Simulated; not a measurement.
# YSiF3: what a guessed cell relaxes into, part 2 of 2

Where does this trial cell of YSiF3 go when cell and atoms are let free?

DFT PBE, scalar-relativistic, plane waves, PAW. Earlier steps stand in the parts before.

**5. Spin check on a coarse mesh**

File input.yaml:

```yaml
crystal:
  lattice:
    - [3.4978545633, 2.0194872737, 3.9843727745]
    - [-3.4978545633, 2.0194872737, 3.9843727745]
    - [0.0, -4.0389745475, 3.9843727745]
  atoms:
    - { symbol: "Y", position: [0.75, 0.75, 0.75] }
    - { symbol: "Y", position: [0.25, 0.25, 0.25] }
    - { symbol: Si, position: [0.5, 0.5, 0.5] }
    - { symbol: Si, position: [0.0, 0.0, 0.0] }
    - { symbol: F, position: [0.9424634276, 0.25, 0.5575365724], spin: 1.0 }
    - { symbol: F, position: [0.5575365724, 0.9424634276, 0.25], spin: 1.0 }
    - { symbol: F, position: [0.25, 0.5575365724, 0.9424634276], spin: 1.0 }
    - { symbol: F, position: [0.0575365724, 0.75, 0.4424634276], spin: 1.0 }
    - { symbol: F, position: [0.4424634276, 0.0575365724, 0.75], spin: 1.0 }
    - { symbol: F, position: [0.75, 0.4424634276, 0.0575365724], spin: 1.0 }
basis:
  ecutwfc: 420
kpoints:
  mp_grid: { grid: [3, 3, 3] }
hamiltonian:
  xc: pbe
scf:
  occupations: { method: gaussian, width: 0.1 }
  lower_state_search: "off"
output:
  forces: true
  stress: true
  eigenvalues: true
  populations: true
magnetization:
  spin_polarized: true
```

Started as:

```console
$ dft run input.yaml --threads 1 --pin off --max-ram 2560MiB --backend cpu --events-out ev --progress --plain --runs-dir out
```

What it wrote, shortened:

```text
[...]
SCF converged after 16 iterations
Magnetization: -0.0000 μB (36.0000 up, 36.0000 down)
Absolute magnetization: 0.0000 μB (∫|ρ↑−ρ↓|, with the PAW one-centre terms)
Spin contamination: 0.0000 ħ² per cell (⟨S²⟩ above its minimum at these occupations)
[...]
Free energy (F): -13825.059105 eV
[...]
E sigma→0 (E₀):  -13825.050217 eV
Entropy (-TS):   -0.017776 eV (-1.778 meV/atom)
Fermi energy:    7.366707 eV
[...]
--- Löwdin populations: 10 sites ---
  site symbol       q [e]    m [muB]
     0      Y      9.7585     0.0000
     1      Y      9.7585     0.0000
     2     Si      3.7256    -0.0000
     3     Si      3.7256    -0.0000
     4      F      7.4674    -0.0000
     5      F      7.4674    -0.0000
     6      F      7.4674    -0.0000
     7      F      7.4674    -0.0000
     8      F      7.4674    -0.0000
     9      F      7.4674    -0.0000
  spilling = 0.003158 (of n_electrons = 72.000000)
```

Run time: 22 s. Hardware: 1 thread of AMD EPYC (Zen 3), shared host; peak memory 0.48 GiB.

Per atom:

```
atom  Löwdin electrons
  Y1              9.76
  Y2              9.76
 Si3              3.73
 Si4              3.73
  F5              7.47
  F6              7.47
  F7              7.47
  F8              7.47
  F9              7.47
 F10              7.47
```

The Löwdin counts miss 0.23 of the 72 electrons, which the atomic orbitals do not span, so they are no charges.

The same cell is solved with trial moments on F. The largest site moment that stays is 0.00 μB and the cell's total 0.00 μB. The workflow keeps spin only above 0.25 μB on a site, so the next run goes without spin.

**6. Relaxation on the finer mesh**

The end of the coarse run is made exact in the group found at a tolerance of 0.06 Å and reduced to its primitive cell.

File input.yaml:

```yaml
crystal:
  lattice:
    - [3.4978545633, 2.0194872737, 3.9843727745]
    - [-3.4978545633, 2.0194872737, 3.9843727745]
    - [0.0, -4.0389745475, 3.9843727745]
  atoms:
    - { symbol: "Y", position: [0.75, 0.75, 0.75] }
    - { symbol: "Y", position: [0.25, 0.25, 0.25] }
    - { symbol: Si, position: [0.5, 0.5, 0.5] }
    - { symbol: Si, position: [0.0, 0.0, 0.0] }
    - { symbol: F, position: [0.9424634276, 0.25, 0.5575365724] }
    - { symbol: F, position: [0.5575365724, 0.9424634276, 0.25] }
    - { symbol: F, position: [0.25, 0.5575365724, 0.9424634276] }
    - { symbol: F, position: [0.0575365724, 0.75, 0.4424634276] }
    - { symbol: F, position: [0.4424634276, 0.0575365724, 0.75] }
    - { symbol: F, position: [0.75, 0.4424634276, 0.0575365724] }
basis:
  ecutwfc: 420
kpoints:
  mp_grid: { grid: [6, 6, 6] }
hamiltonian:
  xc: pbe
scf:
  occupations: { method: gaussian, width: 0.1 }
output:
  forces: true
  stress: true
  eigenvalues: true
relax:
  adjacent_minimum: "off"
  f_tol: 0.01
  max_steps: 80
  cell: { stress_tol: 0.05 }
```

Started as:

```console
$ dft run input.yaml --threads 1 --pin off --max-ram 2560MiB --backend cpu --events-out ev --progress --plain --runs-dir out
```

What it wrote:

```text
Warning: RAYON_NUM_THREADS=1 ignored (pool sized by the plan → 1); use --threads N
Engine: dft, x86_64-unknown-linux-gnu
Pseudopotentials: kind: paw
Pseudopotential: Y, paw, valence charge 11, recommended cutoff 420 eV (normal), Y.paw
Pseudopotential: Si, paw, valence charge 4, recommended cutoff 420 eV (normal), Si.paw
Pseudopotential: F, paw, valence charge 7, recommended cutoff 420 eV (normal), F.paw
Functional definition: PBE
  parameter kappa = 0.804
  parameter beta = 0.06672455060314922
  exchange = pbe_x(kappa = kappa, mu = beta*pi^2/3)
  correlation = pbe_c(beta = beta)
Crystal: 10 atoms, lattice volume = 168.871 Å³
Basis set: ecut = 420 eV, 3301 PW (Γ), exchange–correlation on 80×80×80 points (8 copies of the dense FFT grid, shifted against one another)
Bands: 46, of which v1, the nominal top of the filled ones, is band 36 counted from 1 (35 counted from 0)
Symmetry: 12 space group operations
Space group: R-3c (ITA 167), of the structure as read, at distance tolerance 5.5e-5 Å
k-points: 32 of 216
Non-local potential: Y, projectors of the file, l = 0: 3, l = 1: 2, l = 2: 2, l = 3: 1
Non-local potential: Si, projectors of the file, l = 0: 2, l = 1: 2, l = 2: 2
Non-local potential: F, projectors of the file, l = 0: 2, l = 1: 2, l = 2: 1
PAW form: soft (Blöchl's): semilocal exchange-correlation on the pseudo side does not see the compensation charge
PAW one-centre angular grid: Y, 590 points (default); XC on 64 Gauss nodes
PAW one-centre angular grid: Si, 110 points (default); XC on 64 Gauss nodes
PAW one-centre angular grid: F, 110 points (default); XC on 64 Gauss nodes
Initial density: superposition of atomic densities (neutral atoms: chi_scale 0, normalization atom), corrected by the library's trained network
Initial wavefunctions: pseudopotential atomic-orbital guess
Functional: x = pbe(κ = 0.804, μ = 0.2195149727645171), c = pbe(β = 0.06672455060314922)
SCF iter   1: F=—  HF=-13825.103195 eV  |F-HF|=—  |Δ(HF+E_count)|=         —  Δρ=8.39e-3  dr2=1.70e-1  ethr=1.77e-3  ⟨swp⟩=6.2  Hψ=5932  notcnv=0
preconditioner: auto → Kerker (q_TF=auto, 2.367 Å⁻¹)  [metal: Δε(μ)=0.066 eV  Ē_g=8.048 eV  σ=0.100 eV  W_gap=0.34  n_scr=38 (ndim 8)  ℏωp=19.0 eV  f_vac=0.006  D(μ)=1.91/eV (n_scr^D=6)]
SCF iter   2: F=—  HF=-13825.074120 eV  |F-HF|=—  |Δ(HF+E_count)|=   2.91e-2  Δρ=4.89e-3  dr2=6.54e-2  ethr=2.36e-4  ⟨swp⟩=1.0  Hψ=1728  notcnv=0
SCF iter   3: F=—  HF=-13825.060395 eV  |F-HF|=—  |Δ(HF+E_count)|=   1.37e-2  Δρ=3.51e-3  dr2=1.86e-2  ethr=9.09e-5  ⟨swp⟩=2.0  Hψ=2077  notcnv=0
SCF iter   4: F=—  HF=-13825.057107 eV  |F-HF|=—  |Δ(HF+E_count)|=   3.29e-3  Δρ=9.03e-4  dr2=1.26e-3  ethr=2.59e-5  ⟨swp⟩=2.0  Hψ=2039  notcnv=0
SCF iter   5: F=—  HF=-13825.057858 eV  |F-HF|=—  |Δ(HF+E_count)|=   7.51e-4  Δρ=1.49e-4  dr2=6.36e-5  ethr=1.75e-6  ⟨swp⟩=2.0  Hψ=2095  notcnv=0  defer=4
SCF iter   6: F=—  HF=-13825.057878 eV  |F-HF|=—  |Δ(HF+E_count)|=   2.00e-5  Δρ=4.80e-5  dr2=4.38e-6  ethr=8.84e-8  ⟨swp⟩=2.0  Hψ=2315  notcnv=0  defer=29
SCF iter   7: F=—  HF=-13825.057887 eV  |F-HF|=—  |Δ(HF+E_count)|=   9.43e-6  Δρ=9.88e-6  dr2=1.76e-7  ethr=6.08e-9  ⟨swp⟩=2.0  Hψ=2119  notcnv=0  defer=33
SCF iter   8: F=-13825.057888 eV  HF=-13825.057888 eV  |F-HF|=2.15e-8  |Δ(HF+E_count)|=   4.60e-7  Δρ=2.32e-6  dr2=8.68e-9  ethr=1.39e-10  ⟨swp⟩=9.3  Hψ=6426  notcnv=0
SCF 1 converged in 8 iterations: F = -13825.057888 eV  dr2 = 8.68e-9
relax step   1: F+E_penalty+E_count = -13825.05788758 eV  Δ(F+E_penalty+E_count) = +0.000e0 eV  max|allowed force component| = 1.546e-2 eV/Å  Δτ_max = 0.0000 Å  P = -0.053 GPa  Ω = 168.871 Å³  (8 SCF iters, dr2 threshold 1.00e-7 eV, accepted)
Crystal: 10 atoms, lattice volume = 168.801 Å³
Initial density: handed on by an earlier stage of this run
Initial wavefunctions: those handed on with the density
iter 1 solved again at ethr=5.88e-8 eV; its pass at ethr=3.10e-3 eV (dr2=4.23e-5 eV) is discarded
SCF iter   1: F=—  HF=-13825.058178 eV  |F-HF|=—  |Δ(HF+E_count)|=         —  Δρ=2.03e-4  dr2=4.38e-5  ethr=5.88e-8  ⟨swp⟩=2.2  Hψ=6274  notcnv=0
preconditioner: auto → LDOS  [metal: Δε(μ)=0.080 eV  Ē_g=8.163 eV  σ=0.100 eV  W_gap=0.42  n_scr=38 (ndim 8)  ℏωp=19.0 eV  f_vac=0.024  D(μ)=3.02/eV (n_scr^D=20)  β→1.0]
SCF iter   2: F=—  HF=-13825.058101 eV  |F-HF|=—  |Δ(HF+E_count)|=   7.71e-5  Δρ=9.65e-5  dr2=9.99e-6  ethr=5.88e-8  ⟨swp⟩=2.0  Hψ=2434  notcnv=0
SCF iter   3: F=—  HF=-13825.058097 eV  |F-HF|=—  |Δ(HF+E_count)|=   3.64e-6  Δρ=3.93e-5  dr2=1.51e-6  ethr=1.39e-8  ⟨swp⟩=2.0  Hψ=2465  notcnv=0
SCF iter   4: F=—  HF=-13825.058097 eV  |F-HF|=—  |Δ(HF+E_count)|=   3.61e-7  Δρ=5.01e-6  dr2=4.16e-8  ethr=2.09e-9  ⟨swp⟩=2.0  Hψ=2156  notcnv=0
SCF iter   5: F=-13825.058097 eV  HF=-13825.058097 eV  |F-HF|=1.06e-9  |Δ(HF+E_count)|=   3.38e-9  Δρ=1.14e-6  dr2=3.53e-9  ethr=2.07e-11  ⟨swp⟩=4.1  Hψ=4698  notcnv=0
SCF 2 converged in 5 iterations: F = -13825.058097 eV  dr2 = 3.53e-9
relax step   2: F+E_penalty+E_count = -13825.05809685 eV  Δ(F+E_penalty+E_count) = -2.093e-4 eV  max|allowed force component| = 7.080e-4 eV/Å  Δτ_max = 0.0017 Å  P = +0.030 GPa  Ω = 168.801 Å³  energy of the carried Pulay correction = +1.824e-4 eV  (5 SCF iters, dr2 threshold 1.49e-8 eV, accepted)
Crystal: 10 atoms, lattice volume = 168.869 Å³
iter 1 solved again at ethr=1.71e-8 eV; its pass at ethr=3.10e-3 eV (dr2=1.23e-5 eV) is discarded
SCF iter   1: F=—  HF=-13825.058039 eV  |F-HF|=—  |Δ(HF+E_count)|=         —  Δρ=8.44e-5  dr2=1.52e-5  ethr=1.71e-8  ⟨swp⟩=2.0  Hψ=6275  notcnv=0
preconditioner: auto → LDOS  [metal: Δε(μ)=0.080 eV  Ē_g=8.166 eV  σ=0.100 eV  W_gap=0.42  n_scr=38 (ndim 8)  ℏωp=19.0 eV  f_vac=0.024  D(μ)=3.03/eV (n_scr^D=20)  β→1.0]
SCF iter   2: F=—  HF=-13825.057968 eV  |F-HF|=—  |Δ(HF+E_count)|=   7.17e-5  Δρ=6.24e-5  dr2=4.06e-6  ethr=1.71e-8  ⟨swp⟩=2.0  Hψ=2434  notcnv=0
SCF iter   3: F=—  HF=-13825.057967 eV  |F-HF|=—  |Δ(HF+E_count)|=   7.03e-7  Δρ=2.26e-5  dr2=4.90e-7  ethr=5.64e-9  ⟨swp⟩=2.0  Hψ=2461  notcnv=0
SCF iter   4: F=-13825.057967 eV  HF=-13825.057967 eV  |F-HF|=2.17e-9  |Δ(HF+E_count)|=   9.15e-8  Δρ=3.13e-6  dr2=1.16e-8  ethr=5.22e-11  ⟨swp⟩=3.0  Hψ=5802  notcnv=0
SCF 3 converged in 4 iterations: F = -13825.057967 eV  dr2 = 1.16e-8
relax step   3: F+E_penalty+E_count = -13825.05796685 eV  Δ(F+E_penalty+E_count) = +1.300e-4 eV  max|allowed force component| = 2.711e-3 eV/Å  Δτ_max = 0.0002 Å  P = +0.004 GPa  Ω = 168.869 Å³  energy of the carried Pulay correction = +3.459e-6 eV  (4 SCF iters, dr2 threshold 3.76e-8 eV, accepted)
Initial wavefunctions: pseudopotential atomic-orbital guess (no wavefunctions were taken with the density)
iter 1 solved again at ethr=8.65e-8 eV; its pass at ethr=3.10e-3 eV (dr2=6.23e-5 eV) is discarded
SCF iter   1: F=—  HF=-13825.058023 eV  |F-HF|=—  |Δ(HF+E_count)|=         —  Δρ=6.15e-6  dr2=1.58e-8  ethr=8.65e-8  ⟨swp⟩=3.0  Hψ=9457  notcnv=0
eigensolver tolerance schedule: the retry pair's looser diagonalisation over-reported the residual by 3949.29 of it (diagonalisation noise at 0.12 of the residual, at the tolerance the schedule requests for it); recorded, not acted on — ethr = c·dr2/N_el stays at c = 1.0e-1
preconditioner: auto → LDOS  [metal: Δε(μ)=0.080 eV  Ē_g=8.164 eV  σ=0.100 eV  W_gap=0.42  n_scr=38 (ndim 8)  ℏωp=19.0 eV  f_vac=0.024  D(μ)=3.02/eV (n_scr^D=20)  β→1.0]
SCF iter   2: F=—  HF=-13825.057956 eV  |F-HF|=—  |Δ(HF+E_count)|=   6.74e-5  Δρ=3.07e-6  dr2=9.11e-9  ethr=2.19e-11  ⟨swp⟩=2.9  Hψ=3016  notcnv=0
SCF iter   3: F=—  HF=-13825.057956 eV  |F-HF|=—  |Δ(HF+E_count)|=   3.08e-9  Δρ=1.04e-6  dr2=1.01e-9  ethr=1.27e-11  ⟨swp⟩=2.0  Hψ=2438  notcnv=0
SCF iter   4: F=-13825.057956 eV  HF=-13825.057956 eV  |F-HF|=1.47e-10  |Δ(HF+E_count)|=   1.50e-9  Δρ=2.29e-7  dr2=6.56e-11  ethr=1.00e-12  ⟨swp⟩=4.6  Hψ=6534  notcnv=0
SCF 4 converged in 4 iterations: F = -13825.057956 eV  dr2 = 6.56e-11
relax step   4: F+E_penalty+E_count = -13825.05795609 eV  Δ(F+E_penalty+E_count) = +1.076e-5 eV  max|allowed force component| = 2.721e-3 eV/Å  Δτ_max = 0.0000 Å  P = +0.004 GPa  Ω = 168.869 Å³  stress off target by 3.30e-2 GPa  SCF on the basis re-selected at this cell (its energy is not comparable with the rows above)  (4 SCF iters)
basis re-selected at this cell: Δ(F+E_penalty+E_count) = +1.076e-5 eV, ΔP = -0.000 GPa vs the last step (what re-selecting the basis moved, of the pressure what is left beyond the Pulay correction that the steps carried, after the strain that the cell walked since its last selection, with what the two solves' SCF thresholds leave and, on support functions, any second-order correction that the steps lacked; it is no measure of the basis error at this ecutwfc). This SCF's stress stands 3.30e-2 GPa from its target on what of the cell is left free (relax.cell.stress_tol is 5.00e-2 GPa) and its largest allowed force component is 2.72e-3 eV/Å (relax.f_tol is 1.00e-2 eV/Å): within both
SCF converged after 4 iterations
Free energy (F): -13825.057956 eV
Harris-Foulkes:  -13825.057956 eV  (|F-HF|=1.47e-10)
Internal energy: -13825.042838 eV  (E = F + TS)
E sigma→0 (E₀):  -13825.050397 eV
Entropy (-TS):   -0.015118 eV (-1.512 meV/atom)
Fermi energy:    7.368987 eV
--- Per-component energies (eV) ---
  E_band       = -489.342235
  E_kinetic    = 1916.740924
  E_local      = -5278.823856  (includes V_loc(G=0)·N_el)
  E_nonlocal   = 592.260716
  E_hartree    = 1942.638640
  E_xc         = -933.819445
  E_vxc        = -1101.671285  (∫ρ·V_xc dr)
  E_paw        = -7875.064660  (= ΣΔE_a)
  E_vpaw       = -503.138201  (= ΣTr[D̂ρ^β])
  E_aug_tail   = 0.012401  (compensation charges beyond the density's cutoff)
  E_ewald      = -4188.987557
  E_smearing   = -0.015118  (= −TS)
  E_closure    = -0.000000  (closes the sum)
  Σ components = -13825.057956   (vs F -13825.057956, Δ=0.00e0)
--- Forces (eV/Å), atoms counted from 1 ---
  atom   1  Y     -0.00000000     0.00000000     0.00000000
  atom   2  Y      0.00000000     0.00000000     0.00000000
  atom   3  Si     0.00000000     0.00000000    -0.00000000
  atom   4  Si     0.00000000    -0.00000000    -0.00000000
  atom   5  F      0.00136033     0.00235617     0.00000000
  atom   6  F     -0.00272067     0.00000000     0.00000000
  atom   7  F      0.00136033    -0.00235617    -0.00000000
  atom   8  F     -0.00136033    -0.00235617    -0.00000000
  atom   9  F      0.00272067     0.00000000     0.00000000
  atom  10  F     -0.00136033     0.00235617     0.00000000
  max |Σ_I F_I| component: 1.27e-17 eV/Å
--- Stress (GPa, compression-positive) ---
       -0.010317      -0.000000       0.000000
       -0.000000      -0.010317      -0.000000
        0.000000      -0.000000       0.032992
  P = ⅓ Tr σ = 0.0041 GPa (0.041 kbar)
--- Band table (eV; the first three rows and the last of 32) ---
  k-point 0: bands = ["-36.2748", "-36.2699", "-18.3264", "-18.3264", "-18.1688", "-18.1688", "-17.6035", "-17.2654", "-16.1693", "-16.1519", "-15.4821", "-15.4821", "-15.3554", "-15.3554", "-1.1521", "-0.8994", "0.0916", "0.0916", "0.1683", "0.2038", "0.2038", "0.5112", "0.5112", "0.7635", "0.9156", "0.9156", "1.0959", "1.5501", "1.5501", "1.7605", "1.8301", "1.8301", "1.9133", "3.1084", "5.3025", "7.6448", "7.6874", "7.6874", "8.8725", "8.8725", "9.7796", "9.7796", "10.2452", "10.7394", "10.7394", "11.1285"]
  k-point 1: bands = ["-36.2744", "-36.2702", "-18.3217", "-18.3165", "-18.1901", "-18.1803", "-17.5700", "-17.2822", "-16.1681", "-16.1529", "-15.4744", "-15.4729", "-15.3634", "-15.3625", "-1.1757", "-0.9906", "0.0548", "0.0978", "0.1296", "0.3247", "0.3683", "0.4985", "0.5833", "0.7681", "0.8685", "0.9549", "1.1063", "1.4563", "1.5114", "1.6699", "1.8105", "1.8771", "1.9958", "3.0472", "5.4371", "7.4117", "7.7008", "7.7335", "8.6335", "8.7535", "9.8559", "9.8713", "10.4892", "10.6361", "10.7132", "11.1753"]
  k-point 2: bands = ["-36.2735", "-36.2711", "-18.3064", "-18.2891", "-18.2351", "-18.2107", "-17.4917", "-17.3305", "-16.1647", "-16.1558", "-15.4532", "-15.4494", "-15.3852", "-15.3823", "-1.2176", "-1.1388", "0.0177", "0.1486", "0.2278", "0.3680", "0.4706", "0.5724", "0.6504", "0.8380", "0.9308", "1.0860", "1.1005", "1.2214", "1.4071", "1.5218", "1.7785", "1.8377", "2.2603", "2.8681", "5.8026", "6.8938", "7.7450", "7.8337", "8.2989", "8.4956", "10.0039", "10.0811", "10.4028", "10.6056", "11.0311", "11.1168"]
  k-point 31: bands = ["-36.2722", "-36.2722", "-18.2562", "-18.2562", "-18.2562", "-18.2562", "-17.4478", "-17.4478", "-16.1382", "-16.1382", "-15.4133", "-15.4133", "-15.4133", "-15.4133", "-1.2801", "-1.2801", "0.4636", "0.4636", "0.4636", "0.4636", "0.7833", "0.7833", "0.7833", "0.7833", "0.8069", "0.8069", "0.9989", "0.9989", "1.3835", "1.3835", "1.3835", "1.3835", "2.6721", "2.6721", "6.3720", "6.3720", "8.0149", "8.0149", "8.0149", "8.0149", "10.1581", "10.1581", "10.1581", "10.1581", "11.1999", "11.1999"]
--- Relaxed structure (3 steps of the walk, 3 accepted, 1 SCFs on fresh bases) ---
  F+E_penalty+E_count = -13825.05795609 eV   max|allowed force component| = 2.721e-3 eV/Å   (the final SCF, on the basis selected at the relaxed cell)
  cell:  # Å, volume = 168.8693 Å³
    - [3.498186934327805, 2.0196791681931265, 3.983584711092783]
    - [-3.498186934327805, 2.0196791681931265, 3.983584711092783]
    - [-2.4841948017497107e-34, -4.039358336436244, 3.9835847110674383]
  atoms:
    - { symbol: Y, position: [0.75, 0.75, 0.75] }
    - { symbol: Y, position: [0.25000000000000006, 0.25000000000000006, 0.24999999999999997] }
    - { symbol: Si, position: [0.5000000000000001, 0.5000000000000001, 0.49999999999999994] }
    - { symbol: Si, position: [-8.808744449816048e-22, -3.5930423860743544e-21, 4.473916831089367e-21] }
    - { symbol: F, position: [0.9426796226049167, 0.25, 0.5573203773950834] }
    - { symbol: F, position: [0.5573203773950834, 0.9426796226049166, 0.2499999999999999] }
    - { symbol: F, position: [0.2499999999999999, 0.5573203773950834, 0.9426796226049166] }
    - { symbol: F, position: [0.057320377395083444, 0.7500000000000001, 0.44267962260491656] }
    - { symbol: F, position: [0.44267962260491656, 0.057320377395083444, 0.75] }
    - { symbol: F, position: [0.7500000000000001, 0.44267962260491656, 0.05732037739508339] }
```

It took 1.8 min on 1 thread of AMD EPYC (Zen 3), shared host; peak memory 0.55 GiB.

The steps of the relaxation:

```
step  energy from step 1 (eV/cell)  largest force component (eV/Å)  pressure (GPa)  volume (Å³)
   1                        0.0000                          0.0155           -0.05       168.87
   2                       -0.0002                          0.0007            0.03       168.80
   3                       -0.0001                          0.0027            0.00       168.87
   4                       -0.0001                          0.0027            0.00       168.87
```

Step 1 is the start. Step 4 repeats the geometry before it on a plane-wave basis chosen anew for that cell, so its energy need not be comparable with the rows above.

Lengths and angles in the start's conventional setting:

|  | before | after | change |
| --- | --- | --- | --- |
| a (Å) | 6.996 | 6.996 | 0.0 % |
| b (Å) | 6.996 | 6.996 | 0.0 % |
| c (Å) | 11.953 | 11.951 | 0.0 % |
| volume (Å³/atom) | 16.89 | 16.89 | 0.0 % |
| shortest distance (Å) | 2.151 | 2.150 | -0.1 % |
| space group (0.01 Å) | R-3c | R-3c | same |

Forces and stress were held to the start's 12 operations: a distortion of lower symmetry was not tested.

**7. Summary of results**

What follows sums up all 2 parts. Changes of volume or cell count from the first structure of part 1.

| quantity | value |
| --- | --- |
| symmetry at the end (tolerance 0.05 Å) | space group R-3c (No. 167) |
| conventional cell | a = 6.996 Å, b = 6.996 Å, c = 11.951 Å, α = 90.00°, β = 90.00°, γ = 120.00° |
| volume | 16.89 Å³/atom |
| energy over the elements (uncorrected; H, N, O, F and Cl as molecules) | -2.25 eV/atom |
| gap on the mesh | none (metal) |

In words: The space group R-3c (No. 167) is kept, and the volume per atom grows by 39.9 % from the first guess. It lies below the elements, which doesn't yet make it stable: competing phases were not computed in this session. No finished test with a distortion of lower symmetry is shown, so the end may be a saddle point. Other magnetic orders were not searched.
